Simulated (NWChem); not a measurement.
```csv
,SMILES,formula,geometry optimised at
A,C(/Cl)=C\Cl,C2H2Cl2,PBE0/def2-SVP
B,BrC(Br)Cl,CHBr2Cl,PBE0/def2-SVP
C,ClBr,BrCl,PBE0/def2-SVP
D,O=S(F)F,SOF2,PBE0/def2-SVP
```

**Question.** Rank by dipole moment, lowest first, as NWChem gives it at Hartree-Fock/def2-TZVPD.

**Answer.** A (0.00 D), C (0.53 D), B (1.06 D), D (2.11 D)
